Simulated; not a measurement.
# SiN₃H₇ (built from SMILES N[SiH](N)N): search for a transition state

Wanted: the transition state of a 1,2-elimination (form H2–H4 and break Si1–H2, N3–H4). The guess is relaxed with those distances held, a saddle search follows, and vibrations and two downhill relaxations check it.

Computed with an electronic-structure code, Gaussian basis. Level: PBE0-D4, def2-SVP first, then def2-TZVP.

114 further runs of the same task are left out: 114 set aside as unsound or not needed.

## 1. Where the work starts

The guess: 11 atoms, charge 0, spin multiplicity 1.

Atoms are counted from 1 here; the program's logs count them from 0.

Bond lengths: Si1–N3 1.649 Å, Si1–N5 1.708 Å, Si1–N6 1.707 Å, N3–H7 1.016 Å, N5–H8 1.004 Å, N5–H9 1.005 Å, N6–H10 1.006 Å, N6–H11 1.004 Å. Angles: N3–Si1–N5 126.5°, N3–Si1–N6 126.4°, N5–Si1–N6 104.3°, Si1–N3–H7 125.7°, Si1–N5–H8 119.7°, Si1–N5–H9 123.7°, H8–N5–H9 111.8°, Si1–N6–H10 123.7°, Si1–N6–H11 119.6°, H10–N6–H11 111.9°.

As a file:

```xyz
11

Si    0.0284    0.1514   -0.0599
H     0.4246   -1.5597   -1.2362
N     0.5978    0.6096   -1.5380
H     0.6756   -0.6912   -1.8543
N     0.9149    0.1010    1.3987
N    -1.6044    0.1376    0.4378
H     0.7402    1.5667   -1.8474
H     1.9185    0.0693    1.3704
H     0.5529   -0.2732    2.2589
H    -1.9153   -0.2264    1.3227
H    -2.3332    0.1149   -0.2528
```

Distances that are to change: H2–H4 1.10 Å, Si1–H2 2.11 Å, N3–H4 1.34 Å.

## 2. Constrained relaxation of the guess

The input, hold/in.yaml:

```yaml
crystal:
  periodic: [false, false, false]
  atoms:
    - {symbol: Si, position_ang: [0.028400, 0.151400, -0.059900]}
    - {symbol: H, position_ang: [0.424600, -1.559700, -1.236200]}
    - {symbol: N, position_ang: [0.597800, 0.609600, -1.538000]}
    - {symbol: H, position_ang: [0.675600, -0.691200, -1.854300]}
    - {symbol: N, position_ang: [0.914900, 0.101000, 1.398700]}
    - {symbol: N, position_ang: [-1.604400, 0.137600, 0.437800]}
    - {symbol: H, position_ang: [0.740200, 1.566700, -1.847400]}
    - {symbol: H, position_ang: [1.918500, 0.069300, 1.370400]}
    - {symbol: H, position_ang: [0.552900, -0.273200, 2.258900]}
    - {symbol: H, position_ang: [-1.915300, -0.226400, 1.322700]}
    - {symbol: H, position_ang: [-2.333200, 0.114900, -0.252800]}
basis:
  gaussian: {orbitals: def2-SVP}
hamiltonian: {xc: pbe0, dispersion: d4}
relax: {f_tol: 0.04, max_steps: 150, escape_saddle: false, constraints: [{distance: [1, 3]}, {distance: [0, 1]}, {distance: [2, 3]}]}
```

Command:

```sh
$ dft run in.yaml --threads 4 --pin off --events-out ev --progress --plain --max-ram 9574MiB
```

Further steps of the session: A starting Hessian; Saddle search in the small basis; Saddle search in triple zeta; Checking the order of the point; Relaxing after a step of 0.30 Å one way along the mode; Relaxing after a step of 0.30 Å the other way along the mode.

**Question.** What will these runs give? Wanted: imaginary mode; barrier from the start side; barrier from the end side; energy of the step; pairs that change; zero-point energy at the saddle.

As calculated:

| quantity | value |
| --- | --- |
| imaginary mode | 1086i cm⁻¹ |
| barrier from the start side | 67.4 kcal/mol |
| barrier from the end side | 16.2 kcal/mol |
| energy of the step | +51.2 kcal/mol |
| pairs that change | H2–H4 formed, Si1–H2 broken, N3–H4 broken |
| zero-point energy at the saddle | 2.185 eV |

One imaginary mode, 1086i cm⁻¹, makes this a first-order saddle. Going downhill both ways gives the intended start and end. At PBE0-D4/def2-TZVP the electronic barrier is 67.4 kcal/mol, about 114 kT at 298 K, and the step runs 51.2 kcal/mol uphill. With so stiff a mode tunnelling counts: Wigner's rough correction is a factor of 2.1 at 298 K. A step off the saddle overshot and began above it in energy, so the link to its end is likely but not proven. The ends are the nearest minima, not always the lowest complexes.

Timing: 122 of the runs behind this (inputs of 2 to 11 atoms) took 0.05 to 94 s of wall time each (median 1.9 s), on 4 threads of Arm Neoverse V2. Of these: PBE0-D4/def2-SVP (5 runs, 11 atoms), 0.65 to 42 s each; PBE0-D4/def2-TZVP relaxation (2 runs, 2 to 9 atoms), 0.1 to 8.5 s each; PBE0-D4/def2-TZVP (2 runs, 11 atoms), 55 to 94 s each; PBE0-D4/def2-TZVP vibrational analysis (5 runs, 2 to 11 atoms), 0.15 to 81 s each. This isn't a like-for-like benchmark. The hosts were shared, and the program was a development build.
